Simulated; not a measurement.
# TiSi8Mo3: what a guessed cell relaxes into

Where does this trial cell of TiSi8Mo3 go when cell and atoms are let free?

Computed with an electronic-structure code (DFT PBE, scalar-relativistic, plane waves, PAW, unless a step's input says otherwise).

### Step 1. The structure to begin with

The structure is tetragonal, space group P4/mmm (No. 123). Conventional cell: a = 4.781 Å, b = 4.781 Å, c = 8.304 Å, α = 90.00°, β = 90.00°, γ = 90.00°. Ti (site symmetry 4/mmm) has 10 Si at 2.76 to 2.77 Å as nearest neighbours. Around Si (site symmetry 4mm) lie 5 Si at 2.76 to 2.77 Å and 5 Mo at 2.76 to 2.77 Å. Si (site symmetry 2mm) has 5 Si at 2.76 to 2.77 Å and 2 Ti at 2.76 Å and 3 Mo at 2.76 to 2.77 Å as nearest neighbours. Si (site symmetry 4mm) is surrounded by 5 Si at 2.76 to 2.77 Å and 4 Mo at 2.76 Å and 1 Ti at 2.77 Å. Mo (site symmetry 4/mmm) is surrounded by 10 Si at 2.76 to 2.77 Å. Mo (site symmetry mmm) is surrounded by 10 Si at 2.76 to 2.77 Å.

Coordinates:

```
Ti Si Mo
1.0
     4.78077    0.00000    0.00000
     0.00000    4.78077    0.00000
     0.00000    0.00000    8.30444
Ti Si Mo
1 8 3
Direct
  0.50000 0.50000 0.00000
  0.00000 0.00000 0.33300
  0.00000 0.50000 0.83300
  0.50000 0.00000 0.83300
  0.50000 0.50000 0.33300
  0.00000 0.00000 0.66700
  0.00000 0.50000 0.16700
  0.50000 0.00000 0.16700
  0.50000 0.50000 0.66700
  0.00000 0.00000 0.00000
  0.00000 0.50000 0.50000
  0.50000 0.00000 0.50000
```

The start is an ordering of an alloy on its end members' structure types: elements ordered on the sites of the Si2Mo type, Ti/Mo on Mo (P4/mmm, No. 123).

### Step 2. The guess as it stands, on a coarse mesh

File input.yaml:

```yaml
crystal:
  lattice:
    - [4.78076776, 0.0, 0.0]
    - [0.0, 4.78076776, 0.0]
    - [0.0, 0.0, 8.30444214]
  atoms:
    - { symbol: Ti, position: [0.5, 0.5, 0.0] }
    - { symbol: Si, position: [0.0, 0.0, 0.333] }
    - { symbol: Si, position: [0.0, 0.5, 0.833] }
    - { symbol: Si, position: [0.5, 0.0, 0.833] }
    - { symbol: Si, position: [0.5, 0.5, 0.333] }
    - { symbol: Si, position: [0.0, 0.0, 0.667] }
    - { symbol: Si, position: [0.0, 0.5, 0.167] }
    - { symbol: Si, position: [0.5, 0.0, 0.167] }
    - { symbol: Si, position: [0.5, 0.5, 0.667] }
    - { symbol: Mo, position: [0.0, 0.0, 0.0] }
    - { symbol: Mo, position: [0.0, 0.5, 0.5] }
    - { symbol: Mo, position: [0.5, 0.0, 0.5] }
basis:
  ecutwfc: 420
kpoints:
  mp_grid: { grid: [4, 4, 2] }
hamiltonian:
  xc: pbe
scf:
  occupations: { method: gaussian, width: 0.1 }
  lower_state_search: "off"
output:
  forces: true
  stress: true
  eigenvalues: true
```

The run is started by

```console
> dft run input.yaml --threads 1 --pin off --max-ram 2560MiB --backend cpu --events-out ev --progress --plain --runs-dir out
```

Further runs follow: rough relaxation on the coarse mesh; spin check on a coarse mesh; final relaxation.

What does the calculation give? Wanted: conventional cell; volume; energy over the elements; gap on the mesh.

The runs gave:

| quantity | value |
| --- | --- |
| symmetry at the end (tolerance 0.05 Å) | space group P4/mmm (No. 123) |
| conventional cell | a = 4.551 Å, b = 4.551 Å, c = 7.948 Å, α = 90.00°, β = 90.00°, γ = 90.00° |
| volume | 13.72 Å³/atom |
| energy over the elements | -0.47 eV/atom |
| gap on the mesh | none (metal) |

**Reading.** The space group P4/mmm (No. 123) is kept, and the volume per atom shrinks by 13.3 % from the first guess. It lies below the elements, which doesn't yet make it stable: competing phases were not computed in this session. No finished test with a distortion of lower symmetry is shown, so the end may be a saddle point. Other magnetic orders were not searched.

Wall times with 12 atoms in the input, where recorded: PBE single point (2 runs), 16 to 61 s each; PBE cell relaxation (2 runs), 98 s to 5.2 min each. They ran on one thread of AMD EPYC (Zen 3). This isn't a like-for-like benchmark. The hosts were shared, so the times are rough. The program was a development build.
